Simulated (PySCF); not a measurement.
**C2H9SSi+ (SMILES C[S+](C)[SiH3]) at MP2/STO-3G**

What is the vertical ionisation energy of C2H9SSi+ at MP2/STO-3G? Input form: a Python script.

The results are computed with PySCF 2.14.0.

### Step 1. The structure to begin with

The species is C2H9SSi+ (13 atoms), meant as a singlet with charge +1. As SMILES, `C[S+](C)[SiH3]`. Geometry: relaxed at GFN2-xTB.

Bond lengths: C1–S2 1.814 Å, S2–C3 1.814 Å, S2–Si4 2.312 Å, C1–H5 1.087 Å, C1–H6 1.086 Å, C1–H7 1.086 Å, C3–H8 1.087 Å, C3–H9 1.085 Å, C3–H10 1.086 Å, Si4–H11 1.461 Å, Si4–H12 1.455 Å, Si4–H13 1.454 Å. Some angles: C1–S2–C3 100.3°, C1–S2–Si4 101.3°, C3–S2–Si4 101.3°, S2–C1–H5 108.1°, S2–C1–H6 107.8°, S2–C1–H7 110.8°, S2–C3–H8 108.1°, S2–C3–H9 107.9°, S2–C3–H10 110.8°, S2–Si4–H11 100.1°.

### Step 2. A single-point energy at MP2/STO-3G

Contents of calc.py:

```python
from pyscf import gto, scf, mp

system = gto.M(
    atom='''
C       -0.295960       1.637980      -0.179200
S        0.681720       0.171980      -0.611020
C        1.280650      -0.312820       1.031440
Si      -0.980980      -1.394850      -0.967850
H        0.387810       2.411290       0.160490
H       -0.799610       1.978630      -1.078590
H       -1.018580       1.405240       0.596720
H        1.979070       0.446510       1.373290
H        1.804660      -1.257950       0.929230
H        0.455630      -0.408930       1.730330
H       -1.743950      -1.246380       0.268810
H       -1.584180      -0.837150      -2.168300
H       -0.166270      -2.593550      -1.085350
''',
    basis='sto-3g',
    charge=1,
    max_memory=1860,
    verbose=4,
)

myscf = scf.RHF(system)
myscf.conv_tol = 1e-10
myscf.kernel()
if not myscf.converged:
    myscf = myscf.newton().run(myscf.mo_coeff, myscf.mo_occ)

pt = mp.MP2(myscf, frozen=12).run()
e_tot = pt.e_tot
print('E(%s) = %.9f' % ('MP2', e_tot))
```

Command:

```console
$ OMP_NUM_THREADS=1 python calc.py
```

The log of the run:

```text
PySCF version 2.14.0

[INPUT] num. atoms = 13
[INPUT] num. electrons = 50
[INPUT] charge = 1
[INPUT] spin (= nelec alpha-beta = 2S) = 0
[INPUT] symmetry False subgroup None
[INPUT] Mole.unit = angstrom
[INPUT] Symbol           X                Y                Z      unit          X                Y                Z       unit  Magmom
[INPUT]  1 C     -0.295960000000   1.637980000000  -0.179200000000 AA   -0.559283343826   3.095333597515  -0.338638921522 Bohr   0.0
[INPUT]  2 S      0.681720000000   0.171980000000  -0.611020000000 AA    1.288264093638   0.324995098903  -1.154660456632 Bohr   0.0
[INPUT]  3 C      1.280650000000  -0.312820000000   1.031440000000 AA    2.420077761424  -0.591144126286   1.949139113921 Bohr   0.0
[INPUT]  4 Si    -0.980980000000  -1.394850000000  -0.967850000000 AA   -1.853783533676  -2.635884484850  -1.828971429660 Bohr   0.0
[INPUT]  5 H      0.387810000000   2.411290000000   0.160490000000 AA    0.732854688368   4.556677706902   0.303282145731 Bohr   0.0
[INPUT]  6 H     -0.799610000000   1.978630000000  -1.078590000000 AA   -1.511043906463   3.739068801848  -2.038239700695 Bohr   0.0
[INPUT]  7 H     -1.018580000000   1.405240000000   0.596720000000 AA   -1.924837235959   2.655518739284   1.127637373050 Bohr   0.0
[INPUT]  8 H      1.979070000000   0.446510000000   1.373290000000 AA    3.739900281343   0.843781611880   2.595141989604 Bohr   0.0
[INPUT]  9 H      1.804660000000  -1.257950000000   0.929230000000 AA    3.410313147958  -2.377180978397   1.755990206730 Bohr   0.0
[INPUT] 10 H      0.455630000000  -0.408930000000   1.730330000000 AA    0.861015914136  -0.772765704118   3.269849805119 Bohr   0.0
[INPUT] 11 H     -1.743950000000  -1.246380000000   0.268810000000 AA   -3.295587874935  -2.355316847135   0.507977279544 Bohr   0.0
[INPUT] 12 H     -1.584180000000  -0.837150000000  -2.168300000000 AA   -2.993666332013  -1.581984225180  -4.097493155894 Bohr   0.0
[INPUT] 13 H     -0.166270000000  -2.593550000000  -1.085350000000 AA   -0.314204762731  -4.901099190366  -2.051014249297 Bohr   0.0

nuclear repulsion = 234.537297725398
number of shells = 25
number of NR pGTOs = 111
number of NR cGTOs = 37
basis = sto-3g
ecp = {}

******** <class 'pyscf.scf.hf.RHF'> ********
method = RHF
initial guess = minao
damping factor = 0
level_shift factor = 0
DIIS = <class 'pyscf.scf.diis.CDIIS'>
diis_start_cycle = 1
diis_space = 8
diis_damp = 0
SCF conv_tol = 1e-10
SCF conv_tol_grad = None
SCF max_cycles = 50
direct_scf = True
direct_scf_tol = 1e-13
Set gradient conv threshold to 1e-05
Initial guess from minao.
init E= -758.594030581246
  HOMO = -0.296256893084674  LUMO = 0.197168504694807  gap/eV = 13.42679
cycle= 1 E= -758.673561875017  delta_E= -0.0795  |g|= 0.239  |ddm|= 3.91
  HOMO = -0.565262406810998  LUMO = 0.0662488377388186  gap/eV = 17.18430
cycle= 2 E= -758.698105528843  delta_E= -0.0245  |g|= 0.0621  |ddm|= 0.419
  HOMO = -0.559281923865183  LUMO = 0.0811108087112216  gap/eV = 17.42597
cycle= 3 E= -758.699496785786  delta_E= -0.00139  |g|= 0.0147  |ddm|= 0.105
  HOMO = -0.555781439217081  LUMO = 0.0844695758982812  gap/eV = 17.42212
cycle= 4 E= -758.699615813889  delta_E= -0.000119  |g|= 0.00186  |ddm|= 0.0332
  HOMO = -0.557176632429851  LUMO = 0.0831215537137645  gap/eV = 17.42340
cycle= 5 E= -758.699618159561  delta_E= -2.35e-06  |g|= 0.000425  |ddm|= 0.00529
  HOMO = -0.557176988564614  LUMO = 0.0831379059790603  gap/eV = 17.42386
cycle= 6 E= -758.699618328932  delta_E= -1.69e-07  |g|= 6.53e-05  |ddm|= 0.00165
  HOMO = -0.557178647504766  LUMO = 0.0831374911906602  gap/eV = 17.42389
cycle= 7 E= -758.699618332776  delta_E= -3.84e-09  |g|= 5.89e-06  |ddm|= 0.000266
  HOMO = -0.557179890042078  LUMO = 0.0831366970514312  gap/eV = 17.42390
cycle= 8 E= -758.699618332801  delta_E= -2.43e-11  |g|= 7.31e-07  |ddm|= 1.52e-05
  HOMO = -0.557179746853915  LUMO = 0.0831365954450267  gap/eV = 17.42390
Extra cycle  E= -758.6996183328  delta_E= 4.55e-13  |g|= 2.55e-07  |ddm|= 1.44e-06
converged SCF energy = -758.6996183328

******** <class 'pyscf.mp.mp2.RMP2'> ********
nocc = 13, nmo = 25
frozen orbitals 12
E(RMP2) = -758.877267637343  E_corr = -0.17764930454313
E(SCS-RMP2) = -758.900088125574  E_corr = -0.200469792773659
E_corr(same-spin) = -0.0146646607824196
E_corr(oppo-spin) = -0.16298464376071
E(MP2) = -758.877267637
```

Wall time 1.1 s (1 thread of Arm Neoverse V1, shared host); peak memory 0.12 GiB.

### Step 3. Doublet [C2H9SSi]2+ at the same level

Contents of job.py:

```python
from pyscf import gto, scf, mp

mol = gto.M(
    atom=[
    ('C', (-0.295960, 1.637980, -0.179200)),
    ('S', (0.681720, 0.171980, -0.611020)),
    ('C', (1.280650, -0.312820, 1.031440)),
    ('Si', (-0.980980, -1.394850, -0.967850)),
    ('H', (0.387810, 2.411290, 0.160490)),
    ('H', (-0.799610, 1.978630, -1.078590)),
    ('H', (-1.018580, 1.405240, 0.596720)),
    ('H', (1.979070, 0.446510, 1.373290)),
    ('H', (1.804660, -1.257950, 0.929230)),
    ('H', (0.455630, -0.408930, 1.730330)),
    ('H', (-1.743950, -1.246380, 0.268810)),
    ('H', (-1.584180, -0.837150, -2.168300)),
    ('H', (-0.166270, -2.593550, -1.085350)),
],
    basis='sto-3g',
    charge=2,
    verbose=3,
    max_memory=1860,
    spin=1,
)

hf = scf.UHF(mol)
hf.conv_tol = 1e-10
hf.kernel()
if not hf.converged:
    hf = hf.newton().run(hf.mo_coeff, hf.mo_occ)

pt = mp.MP2(hf, frozen=12).run()
e_final = pt.e_tot
print('E(%s) = %.9f' % ('MP2', e_final))
```

Command:

```console
$ OMP_NUM_THREADS=1 python job.py
```

The log of the run:

```text
converged SCF energy = -758.191930984473  <S^2> = 0.75793732  2S+1 = 2.0079216
E(UMP2) = -758.361662730419  E_corr = -0.169731745945477
E(SCS-UMP2) = -758.382231498569  E_corr = -0.19030051409642
E(MP2) = -758.361662730
```

Run time: 1.2 s. Hardware: 1 thread of Arm Neoverse V1, shared host; peak memory 0.12 GiB.

### Step 4. Outcome

At MP2/STO-3G, 12 core orbitals frozen:

| quantity | value |
| --- | --- |
| singlet C2H9SSi+: total energy | -758.87727 Eh |
| singlet C2H9SSi+: HOMO energy (Hartree–Fock orbitals) | -15.16 eV |
| singlet C2H9SSi+: LUMO energy (Hartree–Fock orbitals) | 2.26 eV |
| singlet C2H9SSi+: HOMO–LUMO gap (Hartree–Fock orbitals) | 17.42 eV |
| singlet C2H9SSi+: correlation energy (12 core orbitals frozen) | -177.6 mEh |
| doublet [C2H9SSi]2+: total energy | -758.36166 Eh |
| doublet [C2H9SSi]2+: HOMO energy (Hartree–Fock orbitals) (highest over α and β) | -23.21 eV |
| doublet [C2H9SSi]2+: LUMO energy (Hartree–Fock orbitals) (lowest over α and β) | -12.46 eV |
| doublet [C2H9SSi]2+: correlation energy (12 core orbitals frozen) | -169.7 mEh |
| doublet [C2H9SSi]2+: ⟨S²⟩ of the reference determinant | 0.758 |
| vertical ionisation energy (to the doublet dication) | 14.030 eV |

What this shows: The vertical ionisation energy comes to 14.03 eV (1354 kJ/mol). In a minimal basis such a difference can be off by several eV, whatever the method. Mulliken charges (singlet C2H9SSi+) of the mean-field density run from -0.26 on C3 to +0.70 on Si4.
